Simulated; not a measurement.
**Sn2PW3: a trial structure relaxed**

Aim: relax a trial structure of Sn2PW3 and see where it ends.

Program: an electronic-structure code. Level of theory: DFT PBE, scalar-relativistic, plane waves, PAW. These are calculated values, not measurements.

### 1 The system as given

It takes space group P-6m2 (No. 187, hexagonal). Conventional cell: a = 5.828 Å, b = 5.828 Å, c = 5.281 Å, α = 90.00°, β = 90.00°, γ = 120.00°. Sn (site symmetry -6m2) is surrounded by 6 W at 3.06 Å and 3 Sn at 3.36 Å. Sn (site symmetry -6m2) is surrounded by 6 W at 3.21 Å and 3 Sn at 3.36 Å. P (site symmetry -6m2) has 6 W at 2.92 Å as nearest neighbours. Around W (site symmetry mm2) lie 4 W at 2.67 to 3.16 Å and 2 P at 2.92 Å and 4 Sn at 3.06 to 3.21 Å.

As a file:

```cif
data_structure
_symmetry_space_group_name_H-M 'P-6m2'
_symmetry_Int_Tables_number 187
_cell_length_a 5.8282
_cell_length_b 5.8282
_cell_length_c 5.2813
_cell_angle_alpha 90.000
_cell_angle_beta 90.000
_cell_angle_gamma 120.000
_cell_volume 155.36
loop_
_atom_site_label
_atom_site_type_symbol
_atom_site_symmetry_multiplicity
_atom_site_Wyckoff_symbol
_atom_site_fract_x
_atom_site_fract_y
_atom_site_fract_z
_atom_site_occupancy
Sn1 Sn 1 d 0.33333 0.66667 0.50000 1
Sn2 Sn 1 f 0.66667 0.33333 0.50000 1
P1 P 1 a 0.00000 0.00000 0.00000 1
W1 W 3 j 0.48618 0.51382 0.00000 1
```

Recipe of the guess: random cell by space group and Wyckoff sites (P-6m2, No. 187). Lengths come from tabulated atomic sizes and are only a guess.

### 2 Probe: one point on a coarse mesh

input.yaml reads:

```yaml
crystal:
  lattice:
    - [5.82821496, 0.0, 0.0]
    - [-2.91410748, 5.04738221, 0.0]
    - [0.0, 0.0, 5.28133472]
  atoms:
    - { symbol: Sn, position: [0.33333333, 0.66666667, 0.5] }
    - { symbol: Sn, position: [0.66666667, 0.33333333, 0.5] }
    - { symbol: P, position: [0.0, 0.0, 0.0] }
    - { symbol: W, position: [0.48617835, 0.51382165, 0.0] }
    - { symbol: W, position: [0.48617835, 0.97235671, 0.0] }
    - { symbol: W, position: [0.02764329, 0.51382165, 0.0] }
basis:
  ecutwfc: 420
kpoints:
  mp_grid: { grid: [3, 3, 4] }
hamiltonian:
  xc: pbe
scf:
  occupations: { method: gaussian, width: 0.1 }
  lower_state_search: "off"
output:
  forces: true
  stress: true
  eigenvalues: true
```

The run is started by

```sh
$ dft run input.yaml --threads 1 --pin off --max-ram 2560MiB --backend cpu --events-out ev --progress --plain --runs-dir out
```

What it wrote (excerpt; [...] marks lines left out):

```text
Warning: RAYON_NUM_THREADS=1 ignored (pool sized by the plan → 1); use --threads N
[...]
Pseudopotentials: kind: paw
Pseudopotential: Sn, paw, valence charge 14, recommended cutoff 420 eV (normal), Sn.paw
Pseudopotential: P, paw, valence charge 5, recommended cutoff 420 eV (normal), P.paw
Pseudopotential: W, paw, valence charge 14, recommended cutoff 420 eV (normal), W.paw
Functional definition: PBE
[...]
Crystal: 6 atoms, lattice volume = 155.362 Å³
Basis set: ecut = 420 eV, 2993 PW (Γ), exchange–correlation on 80×80×72 points (8 copies of the dense FFT grid, shifted against one another)
Bands: 45, of which v1, the nominal top of the filled ones, is band 38 counted from 1 (37 counted from 0)
Symmetry: 12 space group operations
[...]
SCF converged after 7 iterations
Free energy (F): -43953.178943 eV
[...]
E sigma→0 (E₀):  -43953.165013 eV
Entropy (-TS):   -0.027860 eV (-4.643 meV/atom)
Fermi energy:    10.912468 eV
[...]
--- Forces (eV/Å), atoms counted from 1 ---
  atom   1  Sn     0.00000000    -0.00000000     0.00000000
  atom   2  Sn    -0.00000000     0.00000000    -0.00000000
  atom   3  P     -0.00000000     0.00000000    -0.00000000
  atom   4  W     -0.31790987     0.18354535     0.00000000
  atom   5  W     -0.00000000    -0.36709070     0.00000000
  atom   6  W      0.31790987     0.18354535    -0.00000000
[...]
--- Stress (GPa, compression-positive) ---
      -20.229865      -0.000000       0.000000
       -0.000000     -20.229865       0.000000
        0.000000       0.000000     -14.320609
  P = ⅓ Tr σ = -18.2601 GPa (-182.601 kbar)
--- Band table (eV; the first three rows and the last of 9) ---
[...]
```

Run time: 5.5 s. Hardware: 1 thread of Arm Neoverse V2, shared host; peak memory 0.37 GiB.

Read-out: pressure -18.3 GPa, largest force 0.37 eV/Å, gap on this mesh none (metal). A guess like this is first relaxed loosely on the coarse mesh.

[end of part 1 of 4]
